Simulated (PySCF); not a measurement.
# CH9NSi3: core binding energies at several levels of theory, part 3 of 4

PySCF 2.14.0. Atoms count from 0.

### Step 7. X-ray photoelectron lines: HF, X2C

Job settings and geometry (Å):

```
{"job": {"kind": "xps", "xc": "HF"}, "charge": 0, "multiplicity": 1}
Si     2.282048     0.661900     0.772005
Si     0.529481    -0.419569    -0.333778
C     -0.760604    -1.212485     0.874831
N     -1.859653    -0.292671     0.602836
Si    -1.427922     0.806613    -0.678945
H      3.222351    -0.320896     1.397985
H      3.061927     1.521342    -0.171989
H      1.710960     1.525211     1.852144
H      1.035462    -1.336760    -1.402495
H     -0.979201    -2.264791     0.609041
H     -0.429877    -1.201949     1.930698
H     -2.727324    -0.404460     1.115581
H     -2.185064     0.661764    -1.967172
H     -1.477415     2.264331    -0.327675
```

Level: delta-SCF UKS HF, pcX-2 on the ionised atom, pcseg-1 elsewhere, spin-free X2C.

Standard output:

```text
ground state, core basis on atom 0 (Si), 169 functions
  cycle   1  E = -965.95878976  |g| = 3.63e-01
  cycle   2  E = -966.01754756  |g| = 1.16e-01
  cycle   3  E = -966.02302268  |g| = 5.10e-02
  cycle   4  E = -966.02391559  |g| = 8.36e-03
  cycle   5  E = -966.02394817  |g| = 2.90e-03
  cycle   6  E = -966.02395218  |g| = 8.74e-04
  cycle   7  E = -966.02395267  |g| = 2.79e-04
  E(ground) = -966.02395267 Eh
hole in Si 1s of atom 0
  cycle   1  E = -897.08625213  |g| = 4.32e+00
  cycle   2  E = -898.04581559  |g| = 1.01e+00
  cycle   3  E = -898.14810134  |g| = 8.10e-02
  cycle   4  E = -898.14996190  |g| = 1.68e-02
  cycle   5  E = -898.15013070  |g| = 6.42e-03
  cycle   6  E = -898.15017362  |g| = 3.00e-03
  cycle   7  E = -898.15018995  |g| = 1.69e-03
  cycle   8  E = -898.15019824  |g| = 8.57e-04
  cycle   9  E = -898.15020057  |g| = 3.61e-04
  E(ion) = -898.15020057 Eh   <S^2> = 0.7552   hole on atom = 1.000   binding energy = 1846.939 eV
hole in Si 2p of atom 0
  cycle   1  E = -961.79706078  |g| = 1.20e+00
  cycle   2  E = -962.09709299  |g| = 4.00e-01
  cycle   3  E = -962.12706943  |g| = 2.96e-02
  cycle   4  E = -962.12771290  |g| = 1.30e-02
  cycle   5  E = -962.12787234  |g| = 6.42e-03
  cycle   6  E = -962.12794429  |g| = 3.30e-03
  cycle   7  E = -962.12797012  |g| = 1.61e-03
  cycle   8  E = -962.12797800  |g| = 7.13e-04
  cycle   9  E = -962.12797930  |g| = 3.02e-04
  E(ion) = -962.12797930 Eh   <S^2> = 0.7628   hole on atom = 1.002   binding energy = 106.015 eV
  2p3/2 = 105.815 eV   2p1/2 = 106.409 eV
ground state, core basis on atom 1 (Si), 169 functions
  cycle   1  E = -966.02601573  |g| = 7.25e-02
  cycle   2  E = -966.02619253  |g| = 5.64e-03
  cycle   3  E = -966.02620058  |g| = 1.26e-03
  cycle   4  E = -966.02620148  |g| = 5.04e-04
  cycle   5  E = -966.02620164  |g| = 1.55e-04
  E(ground) = -966.02620164 Eh
hole in Si 1s of atom 1
  cycle   1  E = -897.09613163  |g| = 4.32e+00
  cycle   2  E = -898.04415125  |g| = 1.05e+00
  cycle   3  E = -898.17259627  |g| = 1.05e-01
  cycle   4  E = -898.17663344  |g| = 2.41e-02
  cycle   5  E = -898.17695588  |g| = 6.81e-03
  cycle   6  E = -898.17700669  |g| = 3.58e-03
  cycle   7  E = -898.17702860  |g| = 2.00e-03
  cycle   8  E = -898.17704327  |g| = 1.04e-03
  cycle   9  E = -898.17704826  |g| = 4.25e-04
  E(ion) = -898.17704826 Eh   <S^2> = 0.7562   hole on atom = 1.000   binding energy = 1846.270 eV
hole in Si 2p of atom 1
  cycle   1  E = -961.80589855  |g| = 1.21e+00
  cycle   2  E = -962.10386470  |g| = 4.41e-01
  cycle   3  E = -962.15036695  |g| = 3.35e-02
  cycle   4  E = -962.15120355  |g| = 1.41e-02
  cycle   5  E = -962.15140375  |g| = 6.77e-03
  cycle   6  E = -962.15148712  |g| = 3.96e-03
  cycle   7  E = -962.15152956  |g| = 2.03e-03
  cycle   8  E = -962.15154667  |g| = 8.57e-04
  cycle   9  E = -962.15154957  |g| = 3.88e-04
  E(ion) = -962.15154957 Eh   <S^2> = 0.7657   hole on atom = 1.002   binding energy = 105.435 eV
  2p3/2 = 105.230 eV   2p1/2 = 105.824 eV
ground state, core basis on atom 2 (C), 158 functions
  cycle   1  E = -965.96092921  |g| = 2.81e-02
  cycle   2  E = -965.96103046  |g| = 5.42e-03
  cycle   3  E = -965.96103828  |g| = 2.52e-03
  cycle   4  E = -965.96104022  |g| = 5.11e-04
  cycle   5  E = -965.96104039  |g| = 1.87e-04
  E(ground) = -965.96104039 Eh
hole in C 1s of atom 2
  cycle   1  E = -954.70885588  |g| = 1.50e+00
  cycle   2  E = -955.03584924  |g| = 8.50e-01
  cycle   3  E = -955.27825788  |g| = 1.16e-01
  cycle   4  E = -955.28434165  |g| = 2.56e-02
  cycle   5  E = -955.28500932  |g| = 1.66e-02
  cycle   6  E = -955.28544285  |g| = 9.87e-03
  cycle   7  E = -955.28570691  |g| = 3.34e-03
  cycle   8  E = -955.28573618  |g| = 8.68e-04
  cycle   9  E = -955.28573760  |g| = 2.89e-04
  E(ion) = -955.28573760 Eh   <S^2> = 0.7934   hole on atom = 1.000   binding energy = 290.490 eV
ground state, core basis on atom 3 (N), 158 functions
  cycle   1  E = -965.97399618  |g| = 3.28e-02
  cycle   2  E = -965.97410578  |g| = 6.78e-03
  cycle   3  E = -965.97411456  |g| = 3.54e-03
  cycle   4  E = -965.97411719  |g| = 4.46e-04
  E(ground) = -965.97411719 Eh
hole in N 1s of atom 3
  cycle   1  E = -950.43081762  |g| = 1.85e+00
  cycle   2  E = -950.82888041  |g| = 1.07e+00
  cycle   3  E = -951.13851062  |g| = 1.16e-01
  cycle   4  E = -951.14340645  |g| = 2.18e-02
  cycle   5  E = -951.14395058  |g| = 1.16e-02
  cycle   6  E = -951.14417618  |g| = 4.64e-03
  cycle   7  E = -951.14421099  |g| = 1.57e-03
  cycle   8  E = -951.14421472  |g| = 4.75e-04
  E(ion) = -951.14421472 Eh   <S^2> = 0.7781   hole on atom = 1.000   binding energy = 403.542 eV
ground state, core basis on atom 4 (Si), 169 functions
  cycle   1  E = -966.03036587  |g| = 7.49e-02
  cycle   2  E = -966.03061540  |g| = 1.29e-02
  cycle   3  E = -966.03063966  |g| = 6.96e-03
  cycle   4  E = -966.03065040  |g| = 8.77e-04
  cycle   5  E = -966.03065081  |g| = 2.70e-04
  E(ground) = -966.03065081 Eh
hole in Si 1s of atom 4
  cycle   1  E = -897.08687069  |g| = 4.32e+00
  cycle   2  E = -898.03154079  |g| = 1.03e+00
  cycle   3  E = -898.14692613  |g| = 1.04e-01
  cycle   4  E = -898.15071377  |g| = 3.02e-02
  cycle   5  E = -898.15118730  |g| = 8.63e-03
  cycle   6  E = -898.15125441  |g| = 3.61e-03
  cycle   7  E = -898.15127843  |g| = 1.75e-03
  cycle   8  E = -898.15128703  |g| = 8.40e-04
  cycle   9  E = -898.15128918  |g| = 4.19e-04
  E(ion) = -898.15128918 Eh   <S^2> = 0.7550   hole on atom = 1.000   binding energy = 1847.092 eV
hole in Si 2p of atom 4
  cycle   1  E = -961.80047249  |g| = 1.21e+00
  cycle   2  E = -962.09214703  |g| = 4.24e-01
  cycle   3  E = -962.13250297  |g| = 3.85e-02
  cycle   4  E = -962.13347619  |g| = 1.71e-02
  cycle   5  E = -962.13374578  |g| = 7.98e-03
  cycle   6  E = -962.13385210  |g| = 4.45e-03
  cycle   7  E = -962.13390745  |g| = 2.10e-03
  cycle   8  E = -962.13392351  |g| = 8.51e-04
  cycle   9  E = -962.13392574  |g| = 3.35e-04
  E(ion) = -962.13392574 Eh   <S^2> = 0.7673   hole on atom = 1.002   binding energy = 106.035 eV
  2p3/2 = 105.823 eV   2p1/2 = 106.417 eV
```


The holes in one table. −ε is the ground-state orbital energy:

```
       hole  stands for                                         environment  ΔSCF (eV; 2p as the shell's mean)  −ε (eV)   ⟨S²⟩
Si1s on Si0         Si0                           silicon bonded to Si, 3 H                            1846.94   1875.9  0.755
Si2p on Si0         Si0                           silicon bonded to Si, 3 H                             106.01    115.0  0.763
Si1s on Si1         Si1  silicon bonded to C, 2 Si, H, in a 4-membered ring                            1846.27   1875.7  0.756
Si2p on Si1         Si1  silicon bonded to C, 2 Si, H, in a 4-membered ring                             105.43    114.8  0.766
  C1s on C2          C2                          sp3 CH2 bonded to N and Si                             290.49    306.2  0.793
  N1s on N3          N3   nitrogen bonded to C, Si, H, in a 4-membered ring                             403.54    422.9  0.778
Si1s on Si4         Si4  silicon bonded to N, Si, 2 H, in a 4-membered ring                            1847.09   1876.0  0.755
Si2p on Si4         Si4  silicon bonded to N, Si, 2 H, in a 4-membered ring                             106.02    115.1  0.767
```

With the spin-orbit splitting: Si0 2p3/2 105.81, 2p1/2 106.41 eV; Si1 2p3/2 105.23, 2p1/2 105.82 eV; Si4 2p3/2 105.82, 2p1/2 106.42 eV. The table gives each 2p level as the mean over the whole 2p shell (two parts 2p3/2, one part 2p1/2), which differs a little from the single hole in the log.

### Step 8. X-ray photoelectron lines: SCAN, X2C

Settings changed since step 7:

```diff
@@ -1,2 +1,2 @@
-{"job": {"kind": "xps", "xc": "HF"}, "charge": 0, "multiplicity": 1}
+{"job": {"kind": "xps", "basis": "pcX-1"}, "charge": 0, "multiplicity": 1}
 Si     2.282048     0.661900     0.772005
```

Level: delta-SCF UKS SCAN, pcX-1 on the ionised atom, pcseg-1 elsewhere, spin-free X2C.

Standard output:

```text
ground state, core basis on atom 0 (Si), 149 functions
  cycle   1  E = -968.36577323  |g| = 4.49e-01
  cycle   2  E = -968.23260325  |g| = 8.33e-01
  cycle   3  E = -968.41473339  |g| = 7.42e-02
  cycle   4  E = -968.41625538  |g| = 3.10e-02
  cycle   5  E = -968.41646925  |g| = 1.13e-02
  cycle   6  E = -968.41650385  |g| = 1.48e-03
  cycle   7  E = -968.41650517  |g| = 5.71e-04
  cycle   8  E = -968.41650706  |g| = 7.62e-05
  E(ground) = -968.47536060 Eh
hole in Si 1s of atom 0
  cycle   1  E = -899.49486628  |g| = 4.35e+00
  cycle   2  E = -897.58196738  |g| = 2.54e+00
  cycle   3  E = -888.40029448  |g| = 3.26e+00
  cycle   4  E = -900.40604899  |g| = 4.86e-01
  cycle   5  E = -900.54078048  |g| = 1.55e-01
  cycle   6  E = -900.56194055  |g| = 5.98e-02
  cycle   7  E = -900.56427827  |g| = 2.45e-02
  cycle   8  E = -900.56468472  |g| = 8.01e-03
  cycle   9  E = -900.56471230  |g| = 3.06e-03
  cycle  10  E = -900.56471734  |g| = 6.25e-04
  cycle  11  E = -900.56471709  |g| = 2.32e-04
  E(ion) = -900.63192802 Eh   <S^2> = 0.7524   hole on atom = 1.000   binding energy = 1846.114 eV
hole in Si 2p of atom 0
  cycle   1  E = -964.15003723  |g| = 1.23e+00
  cycle   2  E = -962.25004201  |g| = 1.67e+00
  cycle   3  E = -963.96836915  |g| = 9.26e-01
  cycle   4  E = -964.45264018  |g| = 1.67e-01
  cycle   5  E = -964.47563339  |g| = 1.22e-01
  cycle   6  E = -964.48363070  |g| = 2.87e-02
  cycle   7  E = -964.48410593  |g| = 9.05e-03
  cycle   8  E = -964.48414758  |g| = 3.73e-03
  cycle   9  E = -964.48415562  |g| = 9.48e-04
  cycle  10  E = -964.48415386  |g| = 2.99e-04
  E(ion) = -964.55451714 Eh   <S^2> = 0.7526   hole on atom = 1.002   binding energy = 106.692 eV
  2p3/2 = 106.490 eV   2p1/2 = 107.110 eV
ground state, core basis on atom 1 (Si), 149 functions
  cycle   1  E = -968.41601519  |g| = 1.80e-01
  cycle   2  E = -968.41611018  |g| = 3.31e-02
  cycle   3  E = -968.41617860  |g| = 2.59e-02
  cycle   4  E = -968.41645444  |g| = 5.89e-03
  cycle   5  E = -968.41645980  |g| = 2.06e-03
  cycle   6  E = -968.41646387  |g| = 3.21e-04
  E(ground) = -968.47524063 Eh
hole in Si 1s of atom 1
  cycle   1  E = -899.49860570  |g| = 4.35e+00
  cycle   2  E = -899.49668953  |g| = 2.16e+00
  cycle   3  E = -900.06125609  |g| = 8.42e-01
  cycle   4  E = -900.51389020  |g| = 3.18e-01
  cycle   5  E = -900.57251864  |g| = 1.41e-01
  cycle   6  E = -900.58173860  |g| = 4.59e-02
  cycle   7  E = -900.58279961  |g| = 4.95e-03
  cycle   8  E = -900.58281041  |g| = 3.55e-03
  cycle   9  E = -900.58281893  |g| = 1.05e-03
  cycle  10  E = -900.58281806  |g| = 3.49e-04
  E(ion) = -900.64975481 Eh   <S^2> = 0.7529   hole on atom = 1.000   binding energy = 1845.625 eV
hole in Si 2p of atom 1
  cycle   1  E = -964.15380243  |g| = 1.24e+00
  cycle   2  E = -963.91277804  |g| = 1.17e+00
  cycle   3  E = -964.44657055  |g| = 2.63e-01
  cycle   4  E = -964.49213944  |g| = 1.12e-01
  cycle   5  E = -964.49704383  |g| = 6.78e-02
  cycle   6  E = -964.49956204  |g| = 3.67e-03
  cycle   7  E = -964.49956642  |g| = 3.02e-03
  cycle   8  E = -964.49957152  |g| = 7.88e-04
  cycle   9  E = -964.49957209  |g| = 3.50e-04
  E(ion) = -964.56988469 Eh   <S^2> = 0.7534   hole on atom = 1.002   binding energy = 106.270 eV
  2p3/2 = 106.055 eV   2p1/2 = 106.675 eV
ground state, core basis on atom 2 (C), 137 functions
  cycle   1  E = -968.31899075  |g| = 4.51e-02
  cycle   2  E = -968.31851807  |g| = 5.81e-02
  cycle   3  E = -968.31952374  |g| = 7.92e-03
  cycle   4  E = -968.31953378  |g| = 4.83e-03
  cycle   5  E = -968.31953920  |g| = 1.02e-03
  cycle   6  E = -968.31954044  |g| = 2.78e-04
  E(ground) = -968.42007626 Eh
hole in C 1s of atom 2
  cycle   1  E = -957.05443971  |g| = 1.51e+00
  cycle   2  E = -956.16143465  |g| = 1.94e+00
  cycle   3  E = -957.57994458  |g| = 3.52e-01
  cycle   4  E = -957.62987580  |g| = 9.68e-02
  cycle   5  E = -957.63401289  |g| = 4.85e-02
  cycle   6  E = -957.63516966  |g| = 1.35e-02
  cycle   7  E = -957.63526510  |g| = 4.46e-03
  cycle   8  E = -957.63528536  |g| = 2.02e-03
  cycle   9  E = -957.63528799  |g| = 8.72e-04
  cycle  10  E = -957.63528869  |g| = 2.68e-04
  E(ion) = -957.73393615 Eh   <S^2> = 0.7724   hole on atom = 1.000   binding energy = 290.785 eV
ground state, core basis on atom 3 (N), 137 functions
  cycle   1  E = -968.32073470  |g| = 5.19e-02
  cycle   2  E = -968.31983111  |g| = 8.10e-02
  cycle   3  E = -968.32126367  |g| = 6.67e-03
  cycle   4  E = -968.32126223  |g| = 5.99e-03
  cycle   5  E = -968.32127464  |g| = 6.26e-04
  cycle   6  E = -968.32127347  |g| = 9.14e-05
  E(ground) = -968.42017213 Eh
hole in N 1s of atom 3
  cycle   1  E = -952.75610312  |g| = 1.87e+00
  cycle   2  E = -951.95884395  |g| = 2.14e+00
  cycle   3  E = -953.40264301  |g| = 4.22e-01
  cycle   4  E = -953.46251568  |g| = 1.17e-01
  cycle   5  E = -953.46932754  |g| = 5.20e-02
  cycle   6  E = -953.47095626  |g| = 9.96e-03
  cycle   7  E = -953.47100308  |g| = 3.27e-03
  cycle   8  E = -953.47101307  |g| = 9.32e-04
  cycle   9  E = -953.47101407  |g| = 3.33e-04
  E(ion) = -953.56801308 Eh   <S^2> = 0.7651   hole on atom = 1.000   binding energy = 404.148 eV
ground state, core basis on atom 4 (Si), 149 functions
  cycle   1  E = -968.41723101  |g| = 1.85e-01
  cycle   2  E = -968.41632958  |g| = 8.08e-02
  cycle   3  E = -968.41558807  |g| = 9.55e-02
  cycle   4  E = -968.41773690  |g| = 7.52e-03
  cycle   5  E = -968.41774234  |g| = 2.62e-03
  cycle   6  E = -968.41774370  |g| = 1.95e-04
  E(ground) = -968.47666471 Eh
hole in Si 1s of atom 4
  cycle   1  E = -899.48987791  |g| = 4.35e+00
  cycle   2  E = -899.47703408  |g| = 2.16e+00
  cycle   3  E = -900.05695012  |g| = 8.34e-01
  cycle   4  E = -900.48444265  |g| = 3.49e-01
  cycle   5  E = -900.54305725  |g| = 1.77e-01
  cycle   6  E = -900.55844070  |g| = 4.47e-02
  cycle   7  E = -900.55948967  |g| = 7.60e-03
  cycle   8  E = -900.55953448  |g| = 2.91e-03
  cycle   9  E = -900.55953830  |g| = 1.31e-03
  cycle  10  E = -900.55953984  |g| = 2.22e-04
  E(ion) = -900.62685580 Eh   <S^2> = 0.7523   hole on atom = 1.000   binding energy = 1846.287 eV
hole in Si 2p of atom 4
  cycle   1  E = -964.14656852  |g| = 1.23e+00
  cycle   2  E = -963.94575935  |g| = 1.14e+00
  cycle   3  E = -964.42185595  |g| = 2.92e-01
  cycle   4  E = -964.46986164  |g| = 1.47e-01
  cycle   5  E = -964.47857589  |g| = 6.77e-02
  cycle   6  E = -964.48125008  |g| = 6.44e-03
  cycle   7  E = -964.48127397  |g| = 3.11e-03
  cycle   8  E = -964.48127794  |g| = 1.24e-03
  cycle   9  E = -964.48127863  |g| = 2.70e-04
  E(ion) = -964.55168133 Eh   <S^2> = 0.7526   hole on atom = 1.002   binding energy = 106.804 eV
  2p3/2 = 106.562 eV   2p1/2 = 107.183 eV
```


Binding energies by hole, beside the orbital energy of the ground state; the difference holds orbital relaxation and, for a density functional, its self-interaction error:

```
       hole  stands for                                         environment  ΔSCF (eV; 2p as the shell's mean)  −ε (eV)   ⟨S²⟩
Si1s on Si0         Si0                           silicon bonded to Si, 3 H                            1846.11   1793.3  0.752
Si2p on Si0         Si0                           silicon bonded to Si, 3 H                             106.70     96.2  0.753
Si1s on Si1         Si1  silicon bonded to C, 2 Si, H, in a 4-membered ring                            1845.63   1793.2  0.753
Si2p on Si1         Si1  silicon bonded to C, 2 Si, H, in a 4-membered ring                             106.26     96.1  0.753
  C1s on C2          C2                          sp3 CH2 bonded to N and Si                             290.78    274.2  0.772
  N1s on N3          N3   nitrogen bonded to C, Si, H, in a 4-membered ring                             404.15    385.4  0.765
Si1s on Si4         Si4  silicon bonded to N, Si, 2 H, in a 4-membered ring                            1846.29   1793.4  0.752
Si2p on Si4         Si4  silicon bonded to N, Si, 2 H, in a 4-membered ring                             106.77     96.3  0.753
```

With the spin-orbit splitting: Si0 2p3/2 106.49, 2p1/2 107.11 eV; Si1 2p3/2 106.06, 2p1/2 106.68 eV; Si4 2p3/2 106.56, 2p1/2 107.18 eV. The table gives each 2p level as the mean over the whole 2p shell (two parts 2p3/2, one part 2p1/2), which differs a little from the single hole in the log.

(Continued in part 4 of 4.)

Timing: 9 timed runs behind this (inputs of 14 atoms) took 35 to 97 s of wall time each (median 54 s), on one thread of Arm Neoverse V1. The hosts were shared with other jobs, which can slow a run.
